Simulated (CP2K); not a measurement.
# C3H8AlN (SMILES [H]/N=[CH]\[AlH][CH2]C): a chain of runs

We compute a geometry optimisation (singlet C3H8AlN, GFN2-xTB), then energy and gradient (doublet C3H8AlN−, GFN2-xTB), then a structure relaxation (doublet C3H8AlN−, GFN2-xTB), then energy and gradient (singlet C3H8AlN, GFN2-xTB) of C3H8AlN. 

The calculation is run with CP2K 2026.2.

2 further runs of the same task are left out: 2 set aside as unsound or not needed.

### Step 1. The structure to begin with

The species is C3H8AlN (13 atoms), meant as a singlet with charge 0. SMILES: `[H]/N=[CH]\[AlH][CH2]C`. The shape comes from a force field and isn't a relaxed structure. This is one conformer, not always the lowest. The run starts from this shape.

Bond lengths: C1–C2 1.463 Å, C2–Al3 2.004 Å, Al3–C4 1.961 Å, C4–N5 1.292 Å, C1–H6 1.145 Å, C1–H7 1.083 Å, C1–H8 1.160 Å, C2–H9 1.139 Å, C2–H10 1.115 Å, Al3–H11 1.611 Å, C4–H12 1.061 Å, N5–H13 1.064 Å. Some angles: C1–C2–Al3 110.5°, C2–Al3–C4 121.5°, Al3–C4–N5 121.6°, C1–C2–H9 107.9°, C1–C2–H10 111.0°, Al3–C2–H9 110.9°, Al3–C2–H10 110.0°, C2–C1–H6 111.9°, C2–C1–H7 113.8°, C2–C1–H8 109.7°.

### Step 2. A structure relaxation at GFN2-xTB (run 1)

Input file run.inp:

```
&GLOBAL
    PROJECT run
    RUN_TYPE GEO_OPT
    PRINT_LEVEL LOW
&END GLOBAL

&FORCE_EVAL
    METHOD QUICKSTEP
    &DFT
        # Quickstep
        &QS
            METHOD XTB
            EPS_DEFAULT 1.0E-10
            &XTB
                GFN_TYPE TBLITE
                &TBLITE
                    METHOD GFN2
                &END TBLITE
                CHECK_ATOMIC_CHARGES F
            &END XTB
        &END QS
        # cluster boundary conditions
        &POISSON
            PERIODIC NONE
            POISSON_SOLVER ANALYTIC
        &END POISSON
        &SCF
            SCF_GUESS ATOMIC
            EPS_SCF 1.0E-07
            MAX_SCF 150
            ADDED_MOS 8
            &DIAGONALIZATION
                ALGORITHM STANDARD
            &END DIAGONALIZATION
            &MIXING
                METHOD DIRECT_P_MIXING
                ALPHA 0.4
            &END MIXING
            &SMEAR ON
                METHOD FERMI_DIRAC
                ELECTRONIC_TEMPERATURE [K] 300
            &END SMEAR
        &END SCF
        # extra output
        &PRINT
            &MOMENTS
                PERIODIC F
                REFERENCE COM
                MAX_MOMENT 1
            &END MOMENTS
            &MULLIKEN OFF
            &END MULLIKEN
            &HIRSHFELD OFF
            &END HIRSHFELD
        &END PRINT
    &END DFT
    # atoms, cell and kinds
    &SUBSYS
        &CELL
            ABC 13 14.1 15.2
            PERIODIC NONE
        &END CELL
        &COORD
            C      5.622250     7.961150     9.327550
            C      7.051250     7.660850     9.229850
            Al     7.418750     6.502450     7.636850
            C      7.276850     7.199750     5.809850
            N      6.821450     8.385350     5.570250
            H      5.392050     8.661650    10.203550
            H      4.996150     7.081750     9.420150
            H      5.288850     8.576950     8.402750
            H      7.366950     7.140350    10.192550
            H      7.653350     8.597750     9.167950
            H      8.003850     5.024150     7.896350
            H      7.422950     6.533950     4.996450
            H      6.577650     9.075850     6.342050
        &END COORD
    &END SUBSYS
&END FORCE_EVAL

&MOTION
    &GEO_OPT
        OPTIMIZER LBFGS
        MAX_ITER 100
        MAX_FORCE 4.5E-04
        RMS_FORCE 3.0E-04
    &END GEO_OPT
    &PRINT
        &TRAJECTORY
            &EACH
                GEO_OPT 1
            &END EACH
        &END TRAJECTORY
        &FORCES ON
            &EACH
                GEO_OPT 1
            &END EACH
        &END FORCES
        &RESTART OFF
        &END RESTART
        &RESTART_HISTORY OFF
        &END RESTART_HISTORY
    &END PRINT
&END MOTION
```

On the command line:

```sh
$ OMP_NUM_THREADS=1 cp2k.psmp -i run.inp > run.out 2>&1
```

The program printed:

```text
CP2K| version string:                                       CP2K version 2026.2
[...]
 GLOBAL| Method name                                                        CP2K
[...]
 GLOBAL| Run type                                                        GEO_OPT
[...]
                             - Atoms:                                         13
[...]
                             - Spherical basis functions:                     33
[...]
 Number of electrons:                                                         28
[...]
  *** SCF run converged in    22 steps ***
[...]
 ENERGY| Total FORCE_EVAL ( QS ) energy [hartree]            -14.384776903845339
[...]
 OPT| Step number                                                              1
[...]
 OPT| Total energy [hartree]                                      -14.3965946069
[...]
 OPT| Step number                                                             27
[...]
 OPT| Total energy [hartree]                                      -14.4028155267
[...]
 OPT| Step number                                                             28
[...]
 OPT| Total energy [hartree]                                      -14.4028192071
[...]
 ***                    GEOMETRY OPTIMIZATION COMPLETED                      ***
[...]
  *** SCF run converged in     3 steps ***
[...]
  Fermi energy:                                                -0.29986204745251
[...]
 TB_DIPOLE| Moment [Debye]          0.01305972       0.20776496       1.16848344
 TB_DIPOLE| Derivative [a.u.]       0.00000000       0.00000000       0.00000000
 ENERGY| Total FORCE_EVAL ( QS ) energy [hartree]            -14.402819207100999
[...]
```

Run time: 1.1 s. Hardware: 1 thread of Arm Neoverse V2, shared host.

Step by step:

```
step  energy from the first frame kept (eV)  largest force (eV/Å)
   1                                 0.0000                1.6729
   3                                -0.0923                0.8843
   5                                -0.1450                0.5160
   7                                -0.1534                0.1362
   9                                -0.1596                0.4252
  11                                -0.1631                0.1128
  13                                -0.1663                0.0600
  15                                -0.1671                0.0375
  17                                -0.1676                0.0662
  19                                -0.1679                0.0319
  21                                -0.1681                0.0404
  23                                -0.1685                0.0375
  25                                -0.1690                0.0505
  27                                -0.1693                0.0303
  29                                -0.1694                0.0225
```

After the run. Bond lengths: C1–C2 1.544 Å, C2–Al3 2.004 Å, Al3–C4 2.018 Å, C4–N5 1.270 Å, C1–H6 1.090 Å, C1–H7 1.089 Å, C1–H8 1.090 Å, C2–H9 1.102 Å, C2–H10 1.103 Å, Al3–H11 1.554 Å, C4–H12 1.101 Å, N5–H13 1.026 Å. Some angles: C1–C2–Al3 113.1°, C2–Al3–C4 121.3°, Al3–C4–N5 123.9°, C1–C2–H9 108.2°, C1–C2–H10 107.8°, Al3–C2–H9 109.7°, Al3–C2–H10 112.8°, C2–C1–H6 111.4°, C2–C1–H7 110.4°, C2–C1–H8 111.1°.

### Step 3. The doublet anion: energy and forces at GFN2-xTB (run 2)

Input file gas.inp:

```
&GLOBAL
  PROJECT_NAME gas
  RUN_TYPE ENERGY_FORCE
  PRINT_LEVEL MEDIUM
&END GLOBAL
&FORCE_EVAL
  METHOD QUICKSTEP
  &DFT
    CHARGE -1
    MULTIPLICITY 2
    UNRESTRICTED_KOHN_SHAM T
    &QS
      METHOD XTB
      EPS_DEFAULT 1.0E-10
      &XTB
        GFN_TYPE TBLITE
        &TBLITE
          METHOD GFN2
        &END TBLITE
        CHECK_ATOMIC_CHARGES F
      &END XTB
    &END QS
    &POISSON
      PERIODIC NONE
      POISSON_SOLVER ANALYTIC
    &END POISSON
    &SCF
      SCF_GUESS ATOMIC
      EPS_SCF 1.0E-07
      MAX_SCF 150
      ADDED_MOS 4
      &DIAGONALIZATION
        ALGORITHM STANDARD
      &END DIAGONALIZATION
      &MIXING
        METHOD DIRECT_P_MIXING
        ALPHA 0.4
      &END MIXING
      &SMEAR ON
        METHOD FERMI_DIRAC
        ELECTRONIC_TEMPERATURE [K] 300
      &END SMEAR
    &END SCF
    &PRINT
      &MOMENTS
        PERIODIC F
        REFERENCE COM
        MAX_MOMENT 1
      &END MOMENTS
      &MO ON
        ENERGIES T
        OCCUPATION_NUMBERS T
        NDIGITS 6
        &EACH
          QS_SCF 0
        &END EACH
        ADD_LAST NUMERIC
      &END MO
      &HIRSHFELD OFF
      &END HIRSHFELD
    &END PRINT
  &END DFT
  &SUBSYS
    &CELL
      ABC 13 13.9 15.3
      PERIODIC NONE
    &END CELL
    &COORD
      C      5.583940     7.969133     9.457544
      C      7.083506     7.613904     9.357408
      Al     7.514776     6.463490     7.773770
      C      7.249655     7.131077     5.887944
      N      6.860960     8.305647     5.600368
      H      5.387310     8.627388    10.303968
      H      4.986730     7.066377     9.581200
      H      5.238205     8.471006     8.553266
      H      7.376559     7.095846    10.284846
      H      7.654142     8.557904     9.367154
      H      8.013270     4.995448     7.886720
      H      7.426942     6.511032     4.996032
      H      6.692270     8.904553     6.415920
    &END COORD
  &END SUBSYS
  &PRINT
    &FORCES ON
    &END FORCES
  &END PRINT
&END FORCE_EVAL
```

On the command line:

```sh
$ OMP_NUM_THREADS=1 cp2k.psmp gas.inp > gas.out
```

The program printed:

```text
CP2K| version string:                                       CP2K version 2026.2
[...]
 GLOBAL| Method name                                                        CP2K
[...]
 GLOBAL| Run type                                                   ENERGY_FORCE
[...]
                             - Atoms:                                         13
[...]
                             - Spherical basis functions:                     33
[...]
 Number of electrons:                                                         15
[...]
  *** SCF run converged in    43 steps ***
[...]
  Fermi energy:                                                -0.02104922014635
[...]
 TB_DIPOLE| Moment [Debye]         -1.12946479       1.02886481       3.54747830
 TB_DIPOLE| Derivative [a.u.]       0.00000000       0.00000000       0.00000000
[...]
 ENERGY| Total FORCE_EVAL ( QS ) energy [hartree]            -14.543733344328125
 FORCES| Atomic forces [hartree/bohr]
 FORCES|   Atom     x               y               z               |f|
 FORCES|      1  4.38088542E-03 -4.96687559E-04 -1.57307841E-04   4.41175718E-03
 FORCES|      2 -6.23377858E-03  3.89493263E-03  8.04507073E-03   1.08974152E-02
 FORCES|      3  9.80340882E-04  3.59648236E-03 -4.88688150E-02   4.90107828E-02
 FORCES|      4  2.07434064E-02 -6.47471029E-02  4.66292826E-02   8.24425026E-02
 FORCES|      5 -2.26015624E-02  6.89690395E-02 -2.64821328E-02   7.72584131E-02
 FORCES|      6 -2.15480943E-03  2.56269374E-03  3.28577889E-03   4.69115613E-03
 FORCES|      7 -5.54176174E-04 -8.38203045E-04 -1.05863338E-04   1.01039726E-03
 FORCES|      8  1.75015079E-03 -9.53164457E-04  1.34738000E-04   1.99742449E-03
 FORCES|      9 -4.51976821E-04  1.02577580E-03  4.80137702E-03   4.93048885E-03
 FORCES|     10 -4.62183844E-05  3.49662134E-04  1.17876196E-04   3.71879745E-04
 FORCES|     11  2.20898284E-03 -8.62385320E-03  8.56198813E-03   1.23514408E-02
 FORCES|     12  1.67366583E-03 -3.18899166E-03  1.82401318E-03   4.03705947E-03
 FORCES|     13  3.05089644E-04 -1.55058339E-03  2.21399417E-03   2.72013946E-03
[...]
```

It took 0.32 s on 1 thread of Arm Neoverse V2, shared host.

(Continued in part 2 of 2.)
